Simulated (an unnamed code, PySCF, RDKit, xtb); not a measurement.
# C3HCaF: from the formula to a structure, part 2 of 2

Task: start from the formula C3HCaF, draw up candidate structures, narrow them down in stages, and characterise the one that lies lowest at 298.15 K.

xtb, the unnamed code and PySCF; isolated molecules. The steps go on from the part before.

### 12 Putting it together

Energies in kcal/mol from c375a; G adds the thermal terms to the CCSD(T)/def2-SVP energy. The columns left of the relaxed level are at the tight-binding geometries.

| label | SMILES | spin | HF/STO-3G | r2SCAN-D4/def2-SVP | r2SCAN-D4/def2-SVP, relaxed | HF/def2-SVP | MP2/def2-SVP | CCSD(T)/def2-SVP | G | share at equilibrium | T1 |
| --- | --- | --- | --- | --- | --- | --- | --- | --- | --- | --- | --- |
| c375a | [F][Ca]1[C]2[CH][C]21 ‡ | singlet | 0.0 | 0.0 | 0.0 | 0.0 | 0.0 | 0.0 | 0.0 | 100.0 % | 0.013 |
| c555a | [CH][C][C][Ca][F] ‡ | triplet | -23.9 | 13.9 | 12.8 | -3.7 | 34.2 | 19.6 | 15.6 | < 0.1 % | 0.030 |

‡ marks the bonded skeleton alone, with all bonds drawn single: no Lewis structure was assigned that passes a check against the bond lengths.

Lowest found: c375a, `[F][Ca]1[C]2[CH][C]21` ‡, a singlet of point group Cs. Bond lengths: C1–C2 1.483 Å, C1–C3 1.368 Å, C2–C3 1.368 Å, C1–Ca4 2.411 Å, C2–Ca4 2.411 Å, Ca4–F5 1.970 Å, C3–H6 1.094 Å. Some angles: C1–C2–C3 57.2°, C1–C2–Ca4 72.1°, C3–C2–Ca4 129.3°, C2–C1–C3 57.2°, C2–C1–Ca4 72.1°, C3–C1–Ca4 129.3°, C1–C3–C2 65.7°, C1–Ca4–C2 35.8°, C1–Ca4–F5 150.9°, C2–Ca4–F5 151.0°.

```xyz
6

C     0.7821   -0.8132   -1.2690
C    -0.1130   -1.1935   -0.1489
C     0.4198    0.0598   -0.2799
Ca    0.1633   -3.1245   -1.5660
F    -0.5891   -4.5786   -2.6612
H     0.5058    1.0699    0.1318
```

‡ marks the bonded skeleton alone, with all bonds drawn single: no Lewis structure was assigned that passes a check against the bond lengths.

### 13 Density, orbitals and dipole (PBE0/def2-TZVPD)

File input.yaml:

```yaml
crystal:
  periodic: [false, false, false]
  atoms:
    - {symbol: C, position_ang: [0.782087, -0.813222, -1.269001]}
    - {symbol: C, position_ang: [-0.113002, -1.193494, -0.148947]}
    - {symbol: C, position_ang: [0.419828, 0.059755, -0.279879]}
    - {symbol: Ca, position_ang: [0.163330, -3.124475, -1.565969]}
    - {symbol: F, position_ang: [-0.589113, -4.578632, -2.661179]}
    - {symbol: H, position_ang: [0.505768, 1.069905, 0.131758]}
basis:
  gaussian:
    orbitals: def2-TZVPD
hamiltonian:
  xc: {name: PBE0}
output:
  forces: true
  orbitals: {seedname: orbitals}
```

The run is started by

```
dft run input.yaml --threads 1 --pin off --max-ram 2610MiB --events-out events.jsonl --progress --plain --runs-dir runs
```

What it wrote, cut to the lines that bear on the results:

```text
Warning: RAYON_NUM_THREADS=1 ignored (pool sized by the plan → 1); use --threads N
Functional definition: PBE0
  name "PBE0"
[...]
1169 factors; their error is unknown
[...]
mean field -24271.92717335 eV, -891.9768715176 hartree, gradient 1.0e-5 eV, S^2 0.000000; 0 other end points of the search recorded, 0 dependent functions left out
[...]
reference -24271.92721471 eV, -891.9768730374 hartree; 24, 24 occupied and 172, 172 virtual orbitals, 1169 factors
[...]
Atom 1 at    -0.113002    -1.193494    -0.148947 Å, force     0.278422     0.453140    -0.166390 eV/Å
Atom 2 at     0.419828     0.059755    -0.279879 Å, force    -0.026851    -0.368030    -0.146399 eV/Å
Atom 3 at     0.163330    -3.124475    -1.565969 Å, force     0.130980     0.337119     0.219137 eV/Å
Atom 4 at    -0.589113    -4.578632    -2.661179 Å, force    -0.131687    -0.269871    -0.196874 eV/Å
Atom 5 at     0.505768     1.069905     0.131758 Å, force    -0.034720    -0.395402    -0.161993 eV/Å
Dipole moment:     0.456733     0.163717     0.420695 e Å
```

It took 5.4 s on 1 thread of Intel Xeon 6975P-C (Granite Rapids), shared host.

### 14 Frequencies after a tight-binding relaxation (GFN2-xTB)

File start.xyz:

```xyz
6
c375a
C      0.782087    -0.813222    -1.269001
C     -0.113002    -1.193494    -0.148947
C      0.419828     0.059755    -0.279879
Ca     0.163330    -3.124475    -1.565969
F     -0.589113    -4.578632    -2.661179
H      0.505768     1.069905     0.131758
```

The run is started by

```
xtb start.xyz --gfn 2 --ohess tight
```

What it wrote, cut to the lines that bear on the results:

```text
[...]
         ::                     SUMMARY                     ::
         :::::::::::::::::::::::::::::::::::::::::::::::::::::
         :: total energy             -12.000712782105 Eh    ::
         :: gradient norm              0.002944403006 Eh/a0 ::
         :: HOMO-LUMO gap              2.285859201069 eV    ::
         ::.................................................::
         :: SCC energy               -12.134852047627 Eh    ::
         :: -> isotropic ES            0.108685656171 Eh    ::
         :: -> anisotropic ES          0.004289956849 Eh    ::
         :: -> anisotropic XC          0.007195756633 Eh    ::
         :: -> dispersion             -0.002979603555 Eh    ::
         :: repulsion energy           0.134139265522 Eh    ::
         :: add. restraining           0.000000000000 Eh    ::
         :: total charge              -0.000000000000 e     ::
         :::::::::::::::::::::::::::::::::::::::::::::::::::::
[...]
          | TOTAL ENERGY              -12.000712782104 Eh   |
          | TOTAL ENTHALPY            -11.970528038810 Eh   |
          | TOTAL FREE ENERGY         -12.008981877093 Eh   |
          | GRADIENT NORM               0.002944402390 Eh/α |
[...]
```

### 15 Electronic excitations (TD-B3LYP/def2-SVPD)

An in-house driver calls PySCF's response routines at TD-B3LYP/def2-SVPD; it has no typed input.

What it wrote:

```text
coarse grid: 7392 points
cycle   1  E = -891.9433814958  dE =  4.202e-01  |g| = 7.549e-01  |ddm| = 3.667e+00
cycle   2  E = -891.3939075760  dE =  5.495e-01  |g| = 1.922e+00  |ddm| = 2.040e+00
cycle   3  E = -892.0581521305  dE = -6.642e-01  |g| = 1.467e-01  |ddm| = 1.161e+00
cycle   4  E = -892.0621188481  dE = -3.967e-03  |g| = 1.022e-01  |ddm| = 3.665e-01
cycle   5  E = -892.0645761851  dE = -2.457e-03  |g| = 2.389e-02  |ddm| = 1.332e-01
cycle   6  E = -892.0647122544  dE = -1.361e-04  |g| = 5.870e-03  |ddm| = 3.281e-02
cycle   7  E = -892.0647206420  dE = -8.388e-06  |g| = 1.097e-03  |ddm| = 1.119e-02
final grid: 63680 points
cycle   8  E = -892.0910901993  dE = -2.448e-05  |g| = 3.861e-03  |ddm| = 3.352e-02
cycle   9  E = -892.0910857644  dE =  4.435e-06  |g| = 6.249e-03  |ddm| = 9.793e-03
cycle  10  E = -892.0910934360  dE = -7.672e-06  |g| = 7.583e-04  |ddm| = 5.241e-03
cycle  11  E = -892.0910935646  dE = -1.286e-07  |g| = 1.224e-04  |ddm| = 1.058e-03
cycle  12  E = -892.0910935673  dE = -2.705e-09  |g| = 6.990e-05  |ddm| = 2.315e-04
cycle  13  E = -892.0910935685  dE = -1.239e-09  |g| = 1.505e-05  |ddm| = 1.016e-04
cycle  14  E = -892.0910935686  dE = -5.684e-11  |g| = 1.464e-06  |ddm| = 2.279e-05
converged SCF energy = -892.0910935686

Static polarisability (au): isotropic 53.408, principal 38.647 49.770 71.807

Singlet excitations
state   eV       nm        f      main configurations
  1   4.1077    301.8   0.00849   H->L+1 0.95
  2   4.1581    298.2   0.00010   H-1->L+1 0.79, H->L+2 0.14
  3   4.3675    283.9   0.01215   H-1->L 0.94
  4   4.5168    274.5   0.02724   H->L 0.96
  5   4.6125    268.8   0.00005   H->L+2 0.83, H-1->L+1 0.15
  6   4.6750    265.2   0.02190   H-1->L+2 0.98
  7   5.8823    210.8   0.01562   H-1->L+3 0.94
  8   5.9937    206.9   0.02186   H->L+3 0.89

Triplet excitations (Tamm-Dancoff, eV): 3.4361 3.5669 3.8683
```

The roots found:

| excited state | energy (eV) | strength |
| --- | --- | --- |
| 1 | 4.108 | 0.0085 |
| 2 | 4.158 | 0.0001 |
| 3 | 4.367 | 0.0121 |
| 4 | 4.517 | 0.0272 |
| 5 | 4.612 | 0.0001 |
| 6 | 4.675 | 0.0219 |
| 7 | 5.882 | 0.0156 |
| 8 | 5.994 | 0.0219 |

### 16 NMR shieldings (GIAO PBE0/pcSseg-1)

An in-house driver calls PySCF's response routines at GIAO PBE0/pcSseg-1; it has no typed input.

What it wrote:

```text
coarse grid: 7392 points
cycle   1  E = -891.6522543865  dE =  4.433e-01  |g| = 7.876e-01  |ddm| = 3.023e+00
cycle   2  E = -891.2567599829  dE =  3.955e-01  |g| = 1.735e+00  |ddm| = 1.470e+00
cycle   3  E = -891.7665421289  dE = -5.098e-01  |g| = 1.337e-01  |ddm| = 1.007e+00
cycle   4  E = -891.7695190363  dE = -2.977e-03  |g| = 9.036e-02  |ddm| = 2.088e-01
cycle   5  E = -891.7713405095  dE = -1.821e-03  |g| = 2.194e-02  |ddm| = 7.215e-02
cycle   6  E = -891.7714405421  dE = -1.000e-04  |g| = 6.082e-03  |ddm| = 1.858e-02
cycle   7  E = -891.7714492064  dE = -8.664e-06  |g| = 1.436e-03  |ddm| = 5.755e-03
final grid: 63680 points
cycle   8  E = -891.7931080426  dE = -1.708e-05  |g| = 5.095e-03  |ddm| = 1.772e-02
cycle   9  E = -891.7931070687  dE =  9.739e-07  |g| = 5.438e-03  |ddm| = 9.856e-03
cycle  10  E = -891.7931147635  dE = -7.695e-06  |g| = 6.450e-04  |ddm| = 4.923e-03
cycle  11  E = -891.7931148272  dE = -6.373e-08  |g| = 2.377e-04  |ddm| = 5.334e-04
cycle  12  E = -891.7931148377  dE = -1.056e-08  |g| = 2.215e-05  |ddm| = 1.606e-04
cycle  13  E = -891.7931148378  dE = -4.184e-11  |g| = 1.776e-05  |ddm| = 2.737e-05
converged SCF energy = -891.7931148378

GIAO shielding tensors (ppm)
atom      isotropic    diamagn.    paramagn.     s11        s22        s33       span
  0 C     -119.417     257.522    -376.939   -372.777   -193.954    208.479    581.256
  1 C     -119.418     249.750    -369.168   -372.781   -193.951    208.479    581.260
  2 C      -48.236     256.420    -304.656   -213.338    -81.776    150.405    363.743
  3 Ca    1070.025    1418.497    -348.472    969.041    999.758   1241.277    272.236
  4 F       80.740     478.219    -397.479   -134.920    -96.363    473.503    608.423
  5 H       18.464      29.947     -11.483      6.880     23.840     24.671     17.791
```

Isotropic shieldings (absolute, not shifts):

| atoms | shielding (ppm) |
| --- | --- |
| C1 | -119.4 |
| C2 | -119.4 |
| C3 | -48.2 |
| Ca4 | 1070.0 |
| F5 | 80.7 |
| H6 | 18.46 |

### 17 The cation at the same geometry (PBE0/def2-TZVPD)

File input.yaml:

```yaml
crystal:
  periodic: [false, false, false]
  atoms:
    - symbol: C
      position_ang: [0.782087, -0.813222, -1.269001]
    - symbol: C
      position_ang: [-0.113002, -1.193494, -0.148947]
    - symbol: C
      position_ang: [0.419828, 0.059755, -0.279879]
    - symbol: Ca
      position_ang: [0.163330, -3.124475, -1.565969]
    - symbol: F
      position_ang: [-0.589113, -4.578632, -2.661179]
    - symbol: H
      position_ang: [0.505768, 1.069905, 0.131758]
basis:
  gaussian: {orbitals: def2-TZVPD}
total_charge: 1
magnetization: {spin_polarized: true, initial_magnetization: 1}
hamiltonian: {xc: pbe0}
```

The run is started by

```
dft run input.yaml --threads 1 --pin off --max-ram 2610MiB --events-out events.jsonl --progress --plain --runs-dir runs
```

What it wrote, cut to the lines that bear on the results:

```text
Warning: RAYON_NUM_THREADS=1 ignored (pool sized by the plan → 1); use --threads N
[... 2 set-up lines as earlier in the session ...]
[...]
1169 factors; their error is unknown
[...]
mean field -24262.73327822 eV, -891.6390021034 hartree, gradient 1.3e-5 eV, S^2 0.764446; 6 other end points of the search recorded, 0 dependent functions left out
reference -24262.73331759 eV, -891.6390035502 hartree; 24, 23 occupied and 172, 173 virtual orbitals, 1169 factors
Total energy: -24262.73331759 eV, -891.6390035502 hartree
```

Wall time 35 s (1 thread of Intel Xeon 6975P-C (Granite Rapids), shared host); peak memory 0.75 GiB.

Difference from the parent: 9.19 eV.

### 18 The anion at the same geometry (PBE0/def2-TZVPD)

Changes to input.yaml since step 17:

```diff
@@ -16,5 +16,11 @@
 basis:
-  gaussian: {orbitals: def2-TZVPD}
-total_charge: 1
-magnetization: {spin_polarized: true, initial_magnetization: 1}
-hamiltonian: {xc: pbe0}
+  gaussian:
+    orbitals: def2-TZVPD
+total_charge: -1
+magnetization:
+  spin_polarized: true
+  initial_magnetization: 1
+hamiltonian:
+  xc: pbe0
+scf:
+  lower_state_search: "off"
```

The run is started by

```
dft run input.yaml --threads 1 --pin off --max-ram 2610MiB --events-out events.jsonl --progress --plain --runs-dir runs
```

What it wrote, cut to the lines that bear on the results:

```text
Warning: RAYON_NUM_THREADS=1 ignored (pool sized by the plan → 1); use --threads N
[... 2 set-up lines as earlier in the session ...]
[...]
1169 factors; their error is unknown
[...]
mean field -24272.13559984 eV, -891.9845310496 hartree, gradient 2.9e-6 eV, S^2 0.750216; 0 other end points of the search recorded, 0 dependent functions left out
reference -24272.13564611 eV, -891.9845327502 hartree; 25, 24 occupied and 171, 172 virtual orbitals, 1169 factors
Total energy: -24272.13564611 eV, -891.9845327502 hartree
Checks for a lower state left out: stability, starts, cluster_reference, orbital_swaps, neighbouring_geometries, increment
```

Wall time 6.9 s (1 thread of Intel Xeon 6975P-C (Granite Rapids), shared host).

Parent less the species with the added electron: 0.21 eV.

### 19 The triplet at the same geometry (PBE0/def2-TZVPD)

File input.yaml:

```yaml
crystal:
  periodic: [false, false, false]
  atoms:
    - {symbol: C, position_ang: [0.782087, -0.813222, -1.269001]}
    - {symbol: C, position_ang: [-0.113002, -1.193494, -0.148947]}
    - {symbol: C, position_ang: [0.419828, 0.059755, -0.279879]}
    - {symbol: Ca, position_ang: [0.163330, -3.124475, -1.565969]}
    - {symbol: F, position_ang: [-0.589113, -4.578632, -2.661179]}
    - {symbol: H, position_ang: [0.505768, 1.069905, 0.131758]}
basis:
  gaussian:
    orbitals: def2-TZVPD
magnetization:
  spin_polarized: true
  initial_magnetization: 2
hamiltonian:
  xc: {name: PBE0}
```

The run is started by

```
dft run input.yaml --threads 1 --pin off --max-ram 2610MiB --events-out events.jsonl --progress --plain --runs-dir runs
```

What it wrote, cut to the lines that bear on the results:

```text
Warning: RAYON_NUM_THREADS=1 ignored (pool sized by the plan → 1); use --threads N
[... 2 set-up lines as earlier in the session ...]
[...]
1169 factors; their error is unknown
[...]
mean field -24268.52740031 eV, -891.8519321627 hartree, gradient 1.2e-5 eV, S^2 2.009477; 4 other end points of the search recorded, 0 dependent functions left out
reference -24268.52744605 eV, -891.8519338435 hartree; 25, 23 occupied and 171, 173 virtual orbitals, 1169 factors
Total energy: -24268.52744605 eV, -891.8519338435 hartree
```

Run time: 39 s. Hardware: 1 thread of Intel Xeon 6975P-C (Granite Rapids), shared host; peak memory 0.75 GiB.

It lies 3.40 eV above the singlet.

### 20 Stability of the closed-shell solution (PBE0/def2-SVP)

File run.py:

```python
from pyscf import gto, dft

mol = gto.M(
    atom='''
C        0.782087      -0.813222      -1.269001
C       -0.113002      -1.193494      -0.148947
C        0.419828       0.059755      -0.279879
Ca       0.163330      -3.124475      -1.565969
F       -0.589113      -4.578632      -2.661179
H        0.505768       1.069905       0.131758
''',
    max_memory=1860,
    charge=0,
    verbose=3,
    basis='def2-svp',
)

mf = dft.RKS(mol, xc='pbe0')
mf = mf.density_fit(auxbasis='def2-universal-jkfit')
mf.max_cycle = 100
mf.grids.level = 3
mf.kernel()
if not mf.converged:
    mf = mf.newton().run(mf.mo_coeff, mf.mo_occ)

e_tot = mf.e_tot
print('E(%s) = %.9f' % ('PBE0', e_tot))
mo_i, mo_e, stable_i, stable_e = mf.stability(internal=True, external=True, return_status=True)
print('stable: internal', stable_i, 'external', stable_e)
```

The run is started by

```
OMP_NUM_THREADS=1 python run.py
```

What it wrote:

```text
converged SCF energy = -891.641357891673
E(PBE0) = -891.641357892
<class 'pyscf.df.df_jk.DFRKS'> wavefunction is stable in the internal stability analysis
<class 'pyscf.df.df_jk.DFRKS'> wavefunction is stable in the real -> complex stability analysis
<class 'pyscf.df.df_jk.DFRKS'> wavefunction is stable in the RHF/RKS -> UHF/UKS stability analysis
stable: internal True external True
```

### 21 Outcome

This closing draws on all 2 parts.

```
                                                     quantity                                                                     value
                                       lowest structure found                                      [F][Ca]1[C]2[CH][C]21 ‡, singlet, Cs
                                                next finalist                   [CH][C][C][Ca][F] ‡, triplet, 15.6 kcal/mol higher in G
                    share at equilibrium, among the finalists                                                                   100.0 %
                                                       funnel  58 starts, 33 minima at GFN2-xTB, 18 screening runs, 4 relaxed, 2 ranked
harmonic wavenumbers, lowest and highest (r2SCAN-D4/def2-SVP)                                                          50 and 3199 cm⁻¹
                          rotational constants, same geometry                                             0.9424, 0.05354, 0.05213 cm⁻¹
                              dipole moment (PBE0/def2-TZVPD)                                                                    3.08 D
                                HOMO energy (PBE0/def2-TZVPD)                                                                  -7.03 eV
                                LUMO energy (PBE0/def2-TZVPD)                                                                  -1.30 eV
                              HOMO–LUMO gap (PBE0/def2-TZVPD)                                                                   5.73 eV
                       lowest excitation (TD-B3LYP/def2-SVPD)                                                       4.11 eV (f = 0.008)
                 strongest of the states computed, same level                                                       4.52 eV (f = 0.027)
          lowest triplet excitation, same level, Tamm-Dancoff                                                                   3.44 eV
                                   vertical ionisation energy                                                                   9.19 eV
                                   vertical electron affinity                                                                   0.21 eV
                                vertical triplet less singlet                                                                  +3.40 eV
```

In words: The lowest structure found is `[F][Ca]1[C]2[CH][C]21` ‡. Among the finalists first place is clear (15.6 kcal/mol); structures outside the list aren't covered. r2SCAN-D4/def2-SVP, r2SCAN-D4/def2-SVP, relaxed and MP2/def2-SVP already put its bonding pattern lowest among the structures in one piece; HF/STO-3G favours the triplet [F][CH][C][C][Ca] ‡ (c107b, not a finalist); HF/def2-SVP favours the triplet [CH][C][C][Ca][F] ‡. The search is not exhaustive (a finite list of starts, one conformer a finalist), so a lower isomer can't be ruled out. Patterns outside the rules of the enumeration were met only by chance. Bonds to the alkali or alkaline-earth atom are largely ionic, and its place along soft bends is ill-defined.

‡ marks the bonded skeleton alone, with all bonds drawn single: no Lewis structure was assigned that passes a check against the bond lengths.
